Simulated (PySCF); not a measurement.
# C4N4Ni: ligand-field states, spin distribution

Wanted: ligand-field states, spin distribution for C4N4Ni.

Computed with PySCF 2.14.0 and routines of our own; the level stands in each step. Atoms count from 0.

## Step 1: The system as given

9 atoms, charge 0, states of the metal's open shell are computed; geometry from: model geometry, bond lengths from ionic radii.

## Step 2: Ligand-field states: state-averaged CASSCF

What the job is given:

```
{"job": {"kind": "lf", "basis": {"metal": "x2c-TZVPall", "ligand": "x2c-SVPall"}, "nevpt": true}, "charge": 0, "metal": "Ni", "open_shell": "d6"}
Ni     0.000000     0.000000     0.000000
N      1.004589     1.004589     1.004590
C      1.680089     1.680089     1.680090
N     -1.004589    -1.004589     1.004590
C     -1.680089    -1.680089     1.680090
N     -1.004589     1.004589    -1.004590
C     -1.680089     1.680089    -1.680090
N      1.004589    -1.004589    -1.004590
C      1.680089    -1.680089    -1.680090
```

With the program's defaults for keys left out, this is: state-averaged CASSCF of the metal d shell, SC-NEVPT2 on the averaged canonical orbitals, state-interaction spin-orbit coupling.

Run with:

```
$ OMP_NUM_THREADS=1 python lf_run.py task.json out
```

One launch serves the whole session: the jobs run in the order shown.

Output:

```text
basis functions 160, electrons 80, active (6e, 5o)
stage 1: DIIS on the effective Fock matrix, level shift 0.30
cycle   1  E = -1876.5313823040  dE = -1.877e+03  max|g| = 3.793e+00
cycle   2  E = -1882.8872778213  dE = -6.356e+00  max|g| = 1.895e+00
cycle   3  E = -1882.1824143669  dE =  7.049e-01  max|g| = 3.015e+00
cycle   4  E = -1886.0483062552  dE = -3.866e+00  max|g| = 9.436e-01
cycle   5  E = -1886.6517900530  dE = -6.035e-01  max|g| = 4.000e-01
cycle   6  E = -1885.6842748254  dE =  9.675e-01  max|g| = 1.248e+00
cycle   7  E = -1886.8030812594  dE = -1.119e+00  max|g| = 6.286e-01
cycle   8  E = -1886.4042279136  dE =  3.989e-01  max|g| = 8.768e-01
cycle   9  E = -1886.6370824048  dE = -2.329e-01  max|g| = 6.814e-01
cycle  10  E = -1885.9350816480  dE =  7.020e-01  max|g| = 9.512e-01
cycle  11  E = -1886.3829699504  dE = -4.479e-01  max|g| = 7.385e-01
cycle  12  E = -1885.8954177001  dE =  4.876e-01  max|g| = 9.153e-01
cycle  13  E = -1886.3193165511  dE = -4.239e-01  max|g| = 7.478e-01
cycle  14  E = -1885.7227174973  dE =  5.966e-01  max|g| = 9.710e-01
cycle  15  E = -1885.4832871182  dE =  2.394e-01  max|g| = 1.085e+00
stage 2: quasi-Newton rotations from the point of smallest gradient
cycle  17  E = -1887.0026330511  dE = -3.508e-01  max|g| = 2.741e-01
cycle  18  E = -1887.2864722308  dE = -2.838e-01  max|g| = 2.056e-01
cycle  20  E = -1887.5415407571  dE = -2.551e-01  max|g| = 1.358e-01
cycle  21  E = -1887.5774616481  dE = -3.592e-02  max|g| = 2.944e-01
cycle  24  E = -1887.6733095535  dE = -9.585e-02  max|g| = 8.086e-02
cycle  25  E = -1887.6860898374  dE = -1.278e-02  max|g| = 3.181e-02
cycle  26  E = -1887.6916895412  dE = -5.600e-03  max|g| = 1.167e-02
cycle  27  E = -1887.6923235468  dE = -6.340e-04  max|g| = 7.181e-03
cycle  28  E = -1887.6925937245  dE = -2.702e-04  max|g| = 4.380e-03
cycle  29  E = -1887.6926786802  dE = -8.496e-05  max|g| = 1.564e-03
cycle  30  E = -1887.6927042076  dE = -2.553e-05  max|g| = 9.166e-04
cycle  31  E = -1887.6927071440  dE = -2.936e-06  max|g| = 3.532e-04
cycle  32  E = -1887.6927074154  dE = -2.714e-07  max|g| = 7.471e-05
cycle  33  E = -1887.6927074616  dE = -4.620e-08  max|g| = 3.175e-05
cycle  34  E = -1887.6927074701  dE = -8.525e-09  max|g| = 1.389e-05
cycle  35  E = -1887.6927074710  dE = -9.352e-10  max|g| = 4.961e-06
converged average energy = -1887.6927074710

 mult deg   label        CASSCF/cm-1   NEVPT2/cm-1
   5   2   5E                  0.0           0.0
   3   3   3T1              7209.9        1460.1
   1   2   1E              15202.9        9128.8
   1   3   1T2             16008.4        9129.6
   5   3   5T2             11098.6       12387.9
   3   3   3T1             16280.9       12573.7
   3   3   3T2             17175.3       13527.2
   3   2   3E              16570.5       13851.2
   1   1   1A1             21740.3       15011.7
   3   1   3A1             20629.5       15275.6
   3   1   3A2             20475.4       15689.0
   3   2   3E              23876.7       19120.2
   1   3   1T2             23910.8       19947.5
   1   1   1A2             25026.2       20929.5
   1   3   1T1             26169.5       21644.0
   3   3   3T1             25777.1       22342.5
   1   2   1E              30206.3       22789.2
   3   3   3T2             27531.9       24476.9
   3   3   3T2             31454.6       26502.4
   3   3   3T1             28711.9       26717.8
   3   2   3E              31891.4       27091.4
   3   3   3T2             33677.4       31049.0
   1   3   1T2             40205.4       31263.8
   1   3   1T1             38699.7       31560.7
   1   1   1A1             42035.9       31738.2
   1   2   1E              35728.8       32700.0
   1   3   1T2             35356.0       32946.7
   3   3   3T1             36985.6       33481.8
   1   1   1A1             36937.5       33560.3
   3   1   3A2             51889.3       37318.3
   3   3   3T1             48182.1       37325.2
   1   3   1T2             45829.3       37956.9
   1   1   1A2             44685.8       37964.1
   1   3   1T1             46080.5       40416.1
   1   2   1E              55857.7       43378.3
   3   3   3T1             54934.3       43721.8
   1   3   1T1             55658.6       45072.1
   3   3   3T2             55975.8       45417.9
   1   3   1T2             65182.5       51552.8
   1   2   1E              74048.2       53236.8
   1   3   1T2             73785.5       54000.9
   1   1   1A1             62044.9       55354.2
   1   1   1A1             93908.5       63293.1

spin-orbit levels / cm-1
      0.00  x1  5E 0.88 3T1 0.12
     51.95  x3  5E 0.89 3T1 0.11
     85.74  x2  5E 0.88 3T1 0.12
    188.24  x3  5E 0.92 3T1 0.07
    308.40  x1  5E 1.00
   1672.62  x1  3T1 0.92 5E 0.07
   1672.63  x2  3T1 0.92 5E 0.07
   1782.27  x1  3T1 0.88 5E 0.12
   1782.29  x1  3T1 0.88 5E 0.12
   2124.32  x1  3T1 0.89 5E 0.11
   2124.33  x2  3T1 0.89 5E 0.11
   2261.39  x1  3T1 0.87 5E 0.12
   9267.61  x2  1T2 0.95
   9267.63  x1  1T2 0.95
   9298.91  x1  1E 0.96
   9298.94  x1  1E 0.96
  12113.83  x3  5T2 0.88 3T2 0.07
  12203.16  x1  5T2 0.65 3T1 0.29 3T2 0.05
  12203.18  x1  5T2 0.65 3T1 0.29 3T2 0.05
  12295.27  x1  5T2 0.80 3T1 0.11 3T2 0.09
  12295.29  x2  5T2 0.80 3T1 0.11 3T2 0.09
  12362.15  x1  3T1 0.61 5T2 0.36
  12362.16  x2  3T1 0.61 5T2 0.36
  12470.57  x1  5T2 0.66 3T1 0.33
  12535.14  x2  5T2 0.69 3T1 0.28 3T2 0.03
  12535.16  x1  5T2 0.69 3T1 0.28 3T2 0.03
  12766.39  x2  3T1 0.68 5T2 0.22 3T2 0.10
  13186.61  x1  5T2 0.63 3T1 0.34
  13186.62  x2  5T2 0.63 3T1 0.34
  13559.64  x2  3T1 0.58 5T2 0.36 3T2 0.04
```

Run time: 33 s. Hardware: 1 thread of Arm Neoverse N1, shared host; peak memory 0.37 GiB.

Warnings kept with the result: strongly covalent, metal-shell active space is small for this complex.

Key values:

```
             quantity     value
spin-orbit constant ζ  528 cm⁻¹
```

Powder susceptibility:

```
T (K)  χT (cm³ K/mol)  μ(eff)
    2           0.159    1.13
    5           0.398    1.78
   10           0.796    2.52
   20           1.520    3.49
   30           1.997    4.00
   50           2.412    4.39
   75           2.602    4.56
  100           2.694    4.64
  150           2.781    4.72
  200           2.821    4.75
  250           2.845    4.77
  300           2.860    4.78
```

The fields below are evaluated on a grid from the run's orbitals.

The spin density lies nearest to Ni0 70 %.

## Step 3: Spin distribution: unrestricted DFT, spin states

The job, as its differences from that of step 2:

```diff
@@ -1,2 +1,2 @@
-{"job": {"kind": "lf", "basis": {"metal": "x2c-TZVPall", "ligand": "x2c-SVPall"}, "nevpt": true}, "charge": 0, "metal": "Ni", "open_shell": "d6"}
+{"job": {"kind": "spin", "xc": "B3LYP"}, "charge": 0, "metal": "Ni", "open_shell": "d6"}
 Ni     0.000000     0.000000     0.000000
```

Level: unrestricted DFT energies of the spin multiplicities at one geometry, beside CASSCF and NEVPT2 of the metal shell.

Output:

```text
multiplicity 5
final grid: 101840 points
cycle   1  E = -1890.8552834132  dE =  6.967e-01  |g| = 1.880e+00  |ddm| = 1.429e+00
cycle   2  E = -1863.4766626904  dE =  2.738e+01  |g| = 7.007e+00  |ddm| = 3.699e+00
cycle   3  E = -1889.9014279397  dE = -2.642e+01  |g| = 2.432e+00  |ddm| = 3.780e+00
cycle   4  E = -1888.7521389545  dE =  1.149e+00  |g| = 2.917e+00  |ddm| = 4.784e-01
cycle   5  E = -1888.9318106636  dE = -1.797e-01  |g| = 2.884e+00  |ddm| = 1.188e-01
cycle   6  E = -1890.9701786423  dE = -2.038e+00  |g| = 1.581e+00  |ddm| = 9.210e-01
cycle   7  E = -1891.5998206914  dE = -6.296e-01  |g| = 5.739e-01  |ddm| = 8.381e-01
cycle   8  E = -1891.6784304434  dE = -7.861e-02  |g| = 1.019e-01  |ddm| = 3.033e-01
cycle   9  E = -1891.6791379900  dE = -7.075e-04  |g| = 1.491e-01  |ddm| = 1.524e-01
cycle  10  E = -1891.6800809773  dE = -9.430e-04  |g| = 1.454e-01  |ddm| = 2.527e-02
cycle  11  E = -1891.6855975776  dE = -5.517e-03  |g| = 2.846e-02  |ddm| = 9.034e-02
cycle  12  E = -1891.6852867871  dE =  3.108e-04  |g| = 2.685e-02  |ddm| = 6.360e-02
cycle  13  E = -1891.6858467439  dE = -5.600e-04  |g| = 4.574e-03  |ddm| = 5.475e-02
cycle  14  E = -1891.6858532849  dE = -6.541e-06  |g| = 2.379e-03  |ddm| = 7.703e-03
cycle  15  E = -1891.6858568910  dE = -3.606e-06  |g| = 9.722e-04  |ddm| = 5.986e-03
cycle  16  E = -1891.6858576686  dE = -7.776e-07  |g| = 1.693e-04  |ddm| = 1.819e-03
converged SCF energy = -1891.6858576686
multiplicity 3
final grid: 101840 points
cycle   1  E = -1891.0822424035  dE =  4.578e-01  |g| = 1.603e+00  |ddm| = 1.283e+00
cycle   2  E = -1865.0408604461  dE =  2.604e+01  |g| = 6.914e+00  |ddm| = 3.506e+00
cycle   3  E = -1890.3048384808  dE = -2.526e+01  |g| = 2.035e+00  |ddm| = 3.553e+00
cycle   4  E = -1889.1343300907  dE =  1.171e+00  |g| = 2.431e+00  |ddm| = 1.118e+00
cycle   5  E = -1889.1412585541  dE = -6.928e-03  |g| = 2.428e+00  |ddm| = 3.288e-03
cycle   6  E = -1889.2461414659  dE = -1.049e-01  |g| = 2.408e+00  |ddm| = 1.876e-01
cycle   7  E = -1889.1668376103  dE =  7.930e-02  |g| = 2.420e+00  |ddm| = 3.287e-01
cycle   8  E = -1889.1320515649  dE =  3.479e-02  |g| = 2.325e+00  |ddm| = 1.421e+00
cycle   9  E = -1889.6966848062  dE = -5.646e-01  |g| = 2.248e+00  |ddm| = 1.213e+00
cycle  10  E = -1889.2563059153  dE =  4.404e-01  |g| = 2.380e+00  |ddm| = 1.999e+00
[... 20 cycles left out ...]
cycle  31  E = -1891.6922451828  dE = -1.220e-05  |g| = 2.150e-03  |ddm| = 4.853e-03
cycle  32  E = -1891.6922564034  dE = -1.122e-05  |g| = 2.619e-03  |ddm| = 1.079e-02
cycle  33  E = -1891.6922679721  dE = -1.157e-05  |g| = 2.357e-03  |ddm| = 1.028e-02
cycle  34  E = -1891.6922934669  dE = -2.549e-05  |g| = 3.429e-03  |ddm| = 2.708e-02
cycle  35  E = -1891.6923006347  dE = -7.168e-06  |g| = 3.068e-03  |ddm| = 5.981e-03
cycle  36  E = -1891.6923094518  dE = -8.817e-06  |g| = 2.502e-03  |ddm| = 6.826e-03
cycle  37  E = -1891.6923200868  dE = -1.064e-05  |g| = 2.477e-03  |ddm| = 9.775e-03
cycle  38  E = -1891.6923186407  dE =  1.446e-06  |g| = 2.744e-03  |ddm| = 3.281e-03
cycle  39  E = -1891.6922771577  dE =  4.148e-05  |g| = 2.180e-03  |ddm| = 3.903e-02
cycle  40  E = -1891.6923391390  dE = -6.198e-05  |g| = 2.827e-03  |ddm| = 5.750e-02
SCF not converged, last energy = -1891.6923391390
restart with level shift 0.25
final grid: 101840 points
cycle   1  E = -1891.6250080845  dE = -8.493e-02  |g| = 4.138e-01  |ddm| = 6.301e-01
cycle   2  E = -1891.4303426528  dE =  1.947e-01  |g| = 1.121e+00  |ddm| = 4.538e-01
cycle   3  E = -1891.6597162870  dE = -2.294e-01  |g| = 2.155e-01  |ddm| = 2.603e-01
cycle   4  E = -1891.6752715719  dE = -1.556e-02  |g| = 1.155e-01  |ddm| = 1.451e-01
cycle   5  E = -1891.6791965836  dE = -3.925e-03  |g| = 9.666e-02  |ddm| = 8.737e-02
cycle   6  E = -1891.6821635884  dE = -2.967e-03  |g| = 4.760e-02  |ddm| = 6.315e-02
cycle   7  E = -1891.6836005997  dE = -1.437e-03  |g| = 2.526e-02  |ddm| = 4.471e-02
cycle   8  E = -1891.6846880308  dE = -1.087e-03  |g| = 1.262e-02  |ddm| = 4.451e-02
cycle   9  E = -1891.6854125419  dE = -7.245e-04  |g| = 1.425e-02  |ddm| = 3.534e-02
cycle  10  E = -1891.6861448497  dE = -7.323e-04  |g| = 1.328e-02  |ddm| = 3.650e-02
...
cycle  51  E = -1891.6924158014  dE = -8.552e-06  |g| = 5.698e-03  |ddm| = 5.452e-03
cycle  52  E = -1891.6924407152  dE = -2.491e-05  |g| = 1.381e-03  |ddm| = 8.713e-03
cycle  53  E = -1891.6924409186  dE = -2.034e-07  |g| = 1.607e-03  |ddm| = 3.927e-03
cycle  54  E = -1891.6924462847  dE = -5.366e-06  |g| = 7.252e-04  |ddm| = 5.572e-03
cycle  55  E = -1891.6924487717  dE = -2.487e-06  |g| = 1.629e-03  |ddm| = 5.038e-03
cycle  56  E = -1891.6924520007  dE = -3.229e-06  |g| = 1.289e-03  |ddm| = 2.480e-03
cycle  57  E = -1891.6924539146  dE = -1.914e-06  |g| = 1.826e-03  |ddm| = 3.654e-03
cycle  58  E = -1891.6924574048  dE = -3.490e-06  |g| = 1.085e-03  |ddm| = 2.022e-03
cycle  59  E = -1891.6924594864  dE = -2.082e-06  |g| = 1.371e-03  |ddm| = 3.040e-03
cycle  60  E = -1891.6924621329  dE = -2.646e-06  |g| = 9.155e-04  |ddm| = 1.948e-03
SCF not converged, last energy = -1891.6924621329
multiplicity 1
final grid: 101840 points
cycle   1  E = -1890.6072993545  dE =  8.753e-01  |g| = 2.071e+00  |ddm| = 1.491e+00
cycle   2  E = -1861.7650062282  dE =  2.884e+01  |g| = 7.151e+00  |ddm| = 3.896e+00
cycle   3  E = -1890.0819481024  dE = -2.832e+01  |g| = 2.309e+00  |ddm| = 3.931e+00
cycle   4  E = -1888.9815084485  dE =  1.100e+00  |g| = 2.771e+00  |ddm| = 4.911e-01
cycle   5  E = -1888.8896220999  dE =  9.189e-02  |g| = 2.781e+00  |ddm| = 8.466e-02
cycle   6  E = -1888.1794100464  dE =  7.102e-01  |g| = 2.732e+00  |ddm| = 1.588e+00
cycle   7  E = -1889.5757664436  dE = -1.396e+00  |g| = 2.136e+00  |ddm| = 2.146e+00
cycle   8  E = -1891.5965986676  dE = -2.021e+00  |g| = 2.822e-01  |ddm| = 1.378e+00
cycle   9  E = -1891.5344904837  dE =  6.211e-02  |g| = 5.000e-01  |ddm| = 6.132e-01
cycle  10  E = -1891.5996797117  dE = -6.519e-02  |g| = 4.178e-01  |ddm| = 4.491e-01
cycle  11  E = -1891.6470685568  dE = -4.739e-02  |g| = 7.701e-02  |ddm| = 2.238e-01
cycle  12  E = -1891.6474192217  dE = -3.507e-04  |g| = 5.357e-02  |ddm| = 1.067e-01
cycle  13  E = -1891.6481843520  dE = -7.651e-04  |g| = 5.716e-02  |ddm| = 8.265e-02
cycle  14  E = -1891.6492712454  dE = -1.087e-03  |g| = 2.040e-02  |ddm| = 3.499e-02
cycle  15  E = -1891.6493327879  dE = -6.154e-05  |g| = 1.156e-02  |ddm| = 7.948e-03
cycle  16  E = -1891.6493599363  dE = -2.715e-05  |g| = 4.408e-03  |ddm| = 4.994e-03
cycle  17  E = -1891.6493544496  dE =  5.487e-06  |g| = 5.477e-03  |ddm| = 6.453e-03
cycle  18  E = -1891.6493669488  dE = -1.250e-05  |g| = 1.484e-03  |ddm| = 5.149e-03
cycle  19  E = -1891.6493675577  dE = -6.089e-07  |g| = 7.294e-04  |ddm| = 1.048e-03
converged SCF energy = -1891.6493675577
```

Wall time 5.7 min (1 thread of Arm Neoverse N1, shared host); peak memory 0.68 GiB.

**What went wrong.** The job runs 4 SCFs, and not all converged: the worst ends at a gradient of 2.8e-03 after 40 cycles. Numbers from the part that failed are no properties of the molecule.

[end of part 1 of 2]
